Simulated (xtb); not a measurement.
# GFN-FF run of CH10SeSi3 (SMILES C[SiH2][SiH2][Se][SiH3])

What is the energy change on altering one bond length of CH10SeSi3 at GFN-FF? 

Program for the calculation: xtb 6.7.1.

6 further runs of the same task are left out: 6 set aside as unsound or not needed.

### Step 1. The molecule

The species is CH10SeSi3 (15 atoms), meant as a singlet with charge 0. As SMILES, `C[SiH2][SiH2][Se][SiH3]`. Geometry: a GFN2-xTB relaxation, a rough one for these elements and not checked as a minimum. This is one conformer, not always the lowest.

Bond lengths: C1–Si2 1.900 Å, Si2–Si3 2.328 Å, Si3–Se4 2.325 Å, Se4–Si5 2.266 Å, C1–H6 1.087 Å, C1–H7 1.087 Å, C1–H8 1.087 Å, Si2–H9 1.472 Å, Si2–H10 1.468 Å, Si3–H11 1.466 Å, Si3–H12 1.463 Å, Si5–H13 1.460 Å, Si5–H14 1.454 Å, Si5–H15 1.461 Å. Some angles: C1–Si2–Si3 110.0°, Si2–Si3–Se4 111.5°, Si3–Se4–Si5 101.7°, C1–Si2–H9 108.6°, C1–Si2–H10 109.4°, Si3–Si2–H9 112.3°, Si3–Si2–H10 109.6°, Si2–C1–H6 111.0°, Si2–C1–H7 110.8°, Si2–C1–H8 112.0°.

### Step 2. Energy and forces at GFN-FF

struc.tmol reads:

```
$coord
     -4.210253113882      1.502407858122      1.384772406865  c
     -0.781552930623      2.546708309113      1.596988650660  si
      1.802099524227     -0.927836629930      2.373684985142  si
      1.143284305399     -4.117694328298     -0.574155488445  se
      2.670957801807     -2.326517421072     -4.151784987587  si
     -4.850775783824      0.709856721454      3.168598279466  h
     -4.445108276651      0.051721804031     -0.051476139635  h
     -5.461043938511      3.060222486219      0.910923581115  h
     -0.105805765718      3.855230266849     -0.761880881665  h
     -0.503441936862      4.391572335540      3.650856386471  h
      4.527027904153     -0.443745488585      2.237114478116  h
      1.344313370536     -2.321207290662      4.716964276940  h
      5.259429058275     -1.501992118375     -3.673816558885  h
      2.528737013668     -4.319271414012     -6.038506447674  h
      1.082113870744     -0.159417295873     -4.788301438144  h
$end
```

On the command line:

```console
$ xtb --grad --gfnff -- struc.tmol | tee out.txt
```

Standard output:

```text
* xtb version 6.7.1
   ID    Z sym.   atoms
    1    6 c      1
    2   14 si     2, 3, 5
    3   34 se     4
    4    1 h      6-15

           -------------------------------------------------
          |                Calculation Setup                |
           -------------------------------------------------

          program call               : xtb --grad --gfnff -- struc.tmol
          coordinate file            : struc.tmol
          omp threads                :                     1

          ==================== Thresholds ====================
          CN  :   150.00000
          rep :   500.00000
          disp:  2500.00000
          HB1 :   250.00000
          HB2 :   450.00000

          Pauling EN used:
          Z : 1  EN :  2.20
          Z : 6  EN :  2.55
          Z :14  EN :  1.90
          Z :34  EN :  2.55
          electric field strengths (au): 0.000

           -------------------------------------------------
          |           Force Field Initialization            |
           -------------------------------------------------

          distances ...
          ----------------------------------------
          generating topology and atomic info file ...
          pair mat ...
          computing topology distances matrix with Floyd-Warshall algo ...
          making topology EEQ charges ...
          #fragments for EEQ constrain: 1
          ----------------------------------------
          generating topology and atomic info file ...
          pair mat ...
          computing topology distances matrix with Floyd-Warshall algo ...
          making topology EEQ charges ...
          #fragments for EEQ constrain: 1
          rings ...
          # BATM   90
          # H in HB   7

  atom   neighbors  erfCN metchar sp-hybrid imet pi  qest     coordinates
    1  c       4    3.48   0.00         3    0    0  -0.071   -4.210253    1.502408    1.384772
    2  si      4    3.44   0.04         3    0    0   0.033   -0.781553    2.546708    1.596989
    3  si      4    3.43   0.04         3    0    0   0.067    1.802100   -0.927837    2.373685
    4  se      2    1.89   0.00         3    0    0  -0.176    1.143284   -4.117694   -0.574155
    5  si      4    3.46   0.03         3    0    0   0.076    2.670958   -2.326517   -4.151785
    6  h       1    0.97   0.00         0    0    0   0.025   -4.850776    0.709857    3.168598
    7  h       1    0.97   0.00         0    0    0   0.025   -4.445108    0.051722   -0.051476
    8  h       1    0.97   0.00         0    0    0   0.025   -5.461044    3.060222    0.910924
    9  h       1    0.96   0.01         0    0    0   0.000   -0.105806    3.855230   -0.761881
   10  h       1    0.96   0.01         0    0    0   0.000   -0.503442    4.391572    3.650856
   11  h       1    0.96   0.01         0    0    0  -0.001    4.527028   -0.443745    2.237114
   12  h       1    0.96   0.01         0    0    0  -0.001    1.344313   -2.321207    4.716964
   13  h       1    0.96   0.01         0    0    0  -0.001    5.259429   -1.501992   -3.673817
   14  h       1    0.96   0.01         0    0    0  -0.001    2.528737   -4.319271   -6.038506
   15  h       1    0.96   0.01         0    0    0  -0.001    1.082114   -0.159417   -4.788301

          #atoms :   15
          #bonds :   14
          #angl  :   25
          #tors  :   26
          #nmol  :   1
          #optfrag :   1
           -------------------------------------------------
          |                   G F N - F F                   |
          |          A general generic force-field          |
          |                  Version 1.0.3                  |
           -------------------------------------------------
          Number of HB bonds (bound hydrogen)     0
          Number of HB bonds (unbound hydrogen)   0
          Number of XB bonds                      0

 E+G (total)                   0 d,  0 h,  0 min,  0.000 sec
 distance/D3 list               ...        0 min,  0.000 sec (  0.767%)
 non bonded repulsion           ...        0 min,  0.000 sec ( 17.375%)
 dCN                            ...        0 min,  0.000 sec (  4.621%)
 EEQ energy and q               ...        0 min,  0.000 sec (  8.274%)
 D3                             ...        0 min,  0.000 sec ( 15.322%)
 EEQ gradient                   ...        0 min,  0.000 sec (  4.498%)
 bonds                          ...        0 min,  0.000 sec (  9.900%)
 bend and torsion               ...        0 min,  0.000 sec ( 18.160%)
 bonded ATM                     ...        0 min,  0.000 sec (  9.288%)
 HB/XB (incl list setup)        ...        0 min,  0.000 sec (  7.058%)

         :::::::::::::::::::::::::::::::::::::::::::::::::::::
         ::                     SUMMARY                     ::
         :::::::::::::::::::::::::::::::::::::::::::::::::::::
         :: total energy              -1.487141397212 Eh    ::
         :: gradient norm              0.028265038948 Eh/a0 ::
         ::.................................................::
         :: bond energy               -1.566209914466 Eh    ::
         :: angle energy               0.034183677631 Eh    ::
         :: torsion energy            -0.000005777475 Eh    ::
         :: repulsion energy           0.062499522740 Eh    ::
         :: electrostat energy        -0.006766407539 Eh    ::
         :: dispersion energy         -0.010317994429 Eh    ::
         :: HB energy                  0.000000000000 Eh    ::
         :: XB energy                  0.000000000000 Eh    ::
         :: bonded atm energy         -0.000524503674 Eh    ::
         :: external energy            0.000000000000 Eh    ::
         :: add. restraining           0.000000000000 Eh    ::
         :: total charge               0.000000000000 e     ::
         :::::::::::::::::::::::::::::::::::::::::::::::::::::

           -------------------------------------------------
          |                Property Printout                |
           -------------------------------------------------

molecular dipole:
                 x           y           z       tot (Debye)
 q only:       -0.019       0.590       0.008       1.500

           -------------------------------------------------
          | TOTAL ENERGY               -1.487141397212 Eh   |
          | GRADIENT NORM               0.028265038948 Eh/α |
           -------------------------------------------------
########################################################################
[WARNING] Runtime exception occurred
-1- gfnff_setup: Could not read topology file.
########################################################################

------------------------------------------------------------------------
------------------------------------------------------------------------
 total:
 * wall-time:     0 d,  0 h,  0 min,  0.002 sec
 *  cpu-time:     0 d,  0 h,  0 min,  0.002 sec
 * ratio c/w:     0.999 speedup
 SCF:
 * wall-time:     0 d,  0 h,  0 min,  0.000 sec
 *  cpu-time:     0 d,  0 h,  0 min,  0.000 sec
 * ratio c/w:     0.998 speedup
```

Standard error:

```text
normal termination of xtb
```

Wall time 0.021 s (1 thread of Intel Xeon 6975P-C (Granite Rapids), shared host).

### Step 3. The distorted shape

input.inp reads:

```
$chrg 0
$spin 0
$end
```

input.xyz reads:

```xyz
15

C     -2.216678     0.953253     0.882585
Si    -0.402288     1.505873     0.994885
Si     0.964922    -0.332777     1.405895
Se     0.616292    -2.020777    -0.154035
Si     1.424702    -1.072927    -2.047235
H     -2.555628     0.533853     1.826545
H     -2.340958     0.185583     0.122555
H     -2.878568     1.777613     0.631835
H     -0.044698     2.198313    -0.253375
H     -0.255118     2.482133     2.081745
H      2.406892    -0.076607     1.333625
H      0.722672    -1.070117     2.645905
H      2.794462    -0.636607    -1.794305
H      1.338150    -2.285660    -3.195440
H      0.583922     0.073853    -2.384065
```

On the command line:

```console
$ xtb -I input.inp --gff --grad -- input.xyz > xtb.out 2> xtb.err
```

Standard output:

```text
* xtb version 6.7.1
   ID    Z sym.   atoms
    1    6 C      1
    2   14 Si     2, 3, 5
    3   34 Se     4
    4    1 H      6-15

           -------------------------------------------------
          |                Calculation Setup                |
           -------------------------------------------------

          program call               : xtb -I input.inp --gff --grad -- input.xyz
          coordinate file            : input.xyz
          omp threads                :                     1

          ==================== Thresholds ====================
          CN  :   150.00000
          rep :   500.00000
          disp:  2500.00000
          HB1 :   250.00000
          HB2 :   450.00000

          Pauling EN used:
          Z : 1  EN :  2.20
          Z : 6  EN :  2.55
          Z :14  EN :  1.90
          Z :34  EN :  2.55
          electric field strengths (au): 0.000

           -------------------------------------------------
          |           Force Field Initialization            |
           -------------------------------------------------

          distances ...
          ----------------------------------------
          generating topology and atomic info file ...
          pair mat ...
          computing topology distances matrix with Floyd-Warshall algo ...
          making topology EEQ charges ...
          #fragments for EEQ constrain: 1
          ----------------------------------------
          generating topology and atomic info file ...
          pair mat ...
          computing topology distances matrix with Floyd-Warshall algo ...
          making topology EEQ charges ...
          #fragments for EEQ constrain: 1
          rings ...
          # BATM   90
          # H in HB   7

  atom   neighbors  erfCN metchar sp-hybrid imet pi  qest     coordinates
    1  C       4    3.48   0.00         3    0    0  -0.071   -4.188914    1.801387    1.667844
    2  Si      4    3.44   0.04         3    0    0   0.033   -0.760214    2.845688    1.880060
    3  Si      4    3.43   0.04         3    0    0   0.067    1.823438   -0.628857    2.656757
    4  Se      2    1.89   0.00         3    0    0  -0.176    1.164623   -3.818715   -0.291084
    5  Si      4    3.34   0.13         3    0    0   0.076    2.692297   -2.027538   -3.868713
    6  H       1    0.97   0.00         0    0    0   0.025   -4.829437    1.008836    3.451670
    7  H       1    0.97   0.00         0    0    0   0.025   -4.423769    0.350701    0.231595
    8  H       1    0.97   0.00         0    0    0   0.025   -5.439705    3.359202    1.193995
    9  H       1    0.96   0.01         0    0    0   0.000   -0.084467    4.154210   -0.478809
   10  H       1    0.96   0.01         0    0    0   0.000   -0.482103    4.690552    3.933928
   11  H       1    0.96   0.01         0    0    0  -0.001    4.548367   -0.144766    2.520186
   12  H       1    0.96   0.01         0    0    0  -0.001    1.365652   -2.022228    5.000036
   13  H       1    0.96   0.01         0    0    0  -0.001    5.280768   -1.203013   -3.390745
   14  H       1    0.78   0.06         0    0    0  -0.001    2.528737   -4.319271   -6.038506
   15  H       1    0.96   0.01         0    0    0  -0.001    1.103453    0.139562   -4.505230

          #atoms :   15
          #bonds :   14
          #angl  :   25
          #tors  :   26
          #nmol  :   1
          #optfrag :   1
           -------------------------------------------------
          |                   G F N - F F                   |
          |          A general generic force-field          |
          |                  Version 1.0.3                  |
           -------------------------------------------------
          Number of HB bonds (bound hydrogen)     0
          Number of HB bonds (unbound hydrogen)   0
          Number of XB bonds                      0

 E+G (total)                   0 d,  0 h,  0 min,  0.000 sec
 distance/D3 list               ...        0 min,  0.000 sec (  0.781%)
 non bonded repulsion           ...        0 min,  0.000 sec ( 17.607%)
 dCN                            ...        0 min,  0.000 sec (  4.922%)
 EEQ energy and q               ...        0 min,  0.000 sec (  9.010%)
 D3                             ...        0 min,  0.000 sec ( 15.539%)
 EEQ gradient                   ...        0 min,  0.000 sec (  4.644%)
 bonds                          ...        0 min,  0.000 sec (  9.820%)
 bend and torsion               ...        0 min,  0.000 sec ( 16.344%)
 bonded ATM                     ...        0 min,  0.000 sec (  9.242%)
 HB/XB (incl list setup)        ...        0 min,  0.000 sec (  7.352%)

         :::::::::::::::::::::::::::::::::::::::::::::::::::::
         ::                     SUMMARY                     ::
         :::::::::::::::::::::::::::::::::::::::::::::::::::::
         :: total energy              -1.475662693101 Eh    ::
         :: gradient norm              0.087546850034 Eh/a0 ::
         ::.................................................::
         :: bond energy               -1.549025229682 Eh    ::
         :: angle energy               0.031329492021 Eh    ::
         :: torsion energy            -0.000005860377 Eh    ::
         :: repulsion energy           0.059710569287 Eh    ::
         :: electrostat energy        -0.006731516411 Eh    ::
         :: dispersion energy         -0.010414203631 Eh    ::
         :: HB energy                  0.000000000000 Eh    ::
         :: XB energy                  0.000000000000 Eh    ::
         :: bonded atm energy         -0.000525944308 Eh    ::
         :: external energy            0.000000000000 Eh    ::
         :: add. restraining           0.000000000000 Eh    ::
         :: total charge               0.000000000000 e     ::
         :::::::::::::::::::::::::::::::::::::::::::::::::::::

           -------------------------------------------------
          |                Property Printout                |
           -------------------------------------------------

molecular dipole:
                 x           y           z       tot (Debye)
 q only:       -0.018       0.583      -0.001       1.482

           -------------------------------------------------
          | TOTAL ENERGY               -1.475662693101 Eh   |
          | GRADIENT NORM               0.087546850034 Eh/α |
           -------------------------------------------------
########################################################################
[WARNING] Runtime exception occurred
-1- gfnff_setup: Could not read topology file.
########################################################################

------------------------------------------------------------------------
------------------------------------------------------------------------
 total:
 * wall-time:     0 d,  0 h,  0 min,  0.002 sec
 *  cpu-time:     0 d,  0 h,  0 min,  0.002 sec
 * ratio c/w:     1.000 speedup
 SCF:
 * wall-time:     0 d,  0 h,  0 min,  0.000 sec
 *  cpu-time:     0 d,  0 h,  0 min,  0.000 sec
 * ratio c/w:     0.997 speedup
```

Standard error:

```text
normal termination of xtb
```

Run time: 0.017 s. Hardware: 1 thread of Intel Xeon 6975P-C (Granite Rapids), shared host.

### Step 4. Summary of results

Level: GFN-FF.

```
                                                           quantity          value
                        first shape: steric energy (arbitrary zero)    -1.48714 Eh
                   first shape: dipole moment (from atomic charges)         1.50 D
                                     first shape: dispersion energy  -27.09 kJ/mol
                              first shape: largest force on an atom     0.750 eV/Å
                    distorted shape: steric energy (arbitrary zero)    -1.47566 Eh
               distorted shape: dipole moment (from atomic charges)         1.48 D
                                 distorted shape: dispersion energy  -27.34 kJ/mol
                          distorted shape: largest force on an atom     3.141 eV/Å
energy change with the Si5–H14 bond stretched from 1.454 to 1.672 Å       0.312 eV
```

What this shows: With the Si5–H14 bond stretched from 1.454 to 1.672 Å the energy rises by 0.31 eV (30.1 kJ/mol). The first shape isn't relaxed at this level, so the change isn't measured from a minimum. The largest force (first shape) is 0.75 eV/Å: the shape isn't a stationary point for this species at this level.
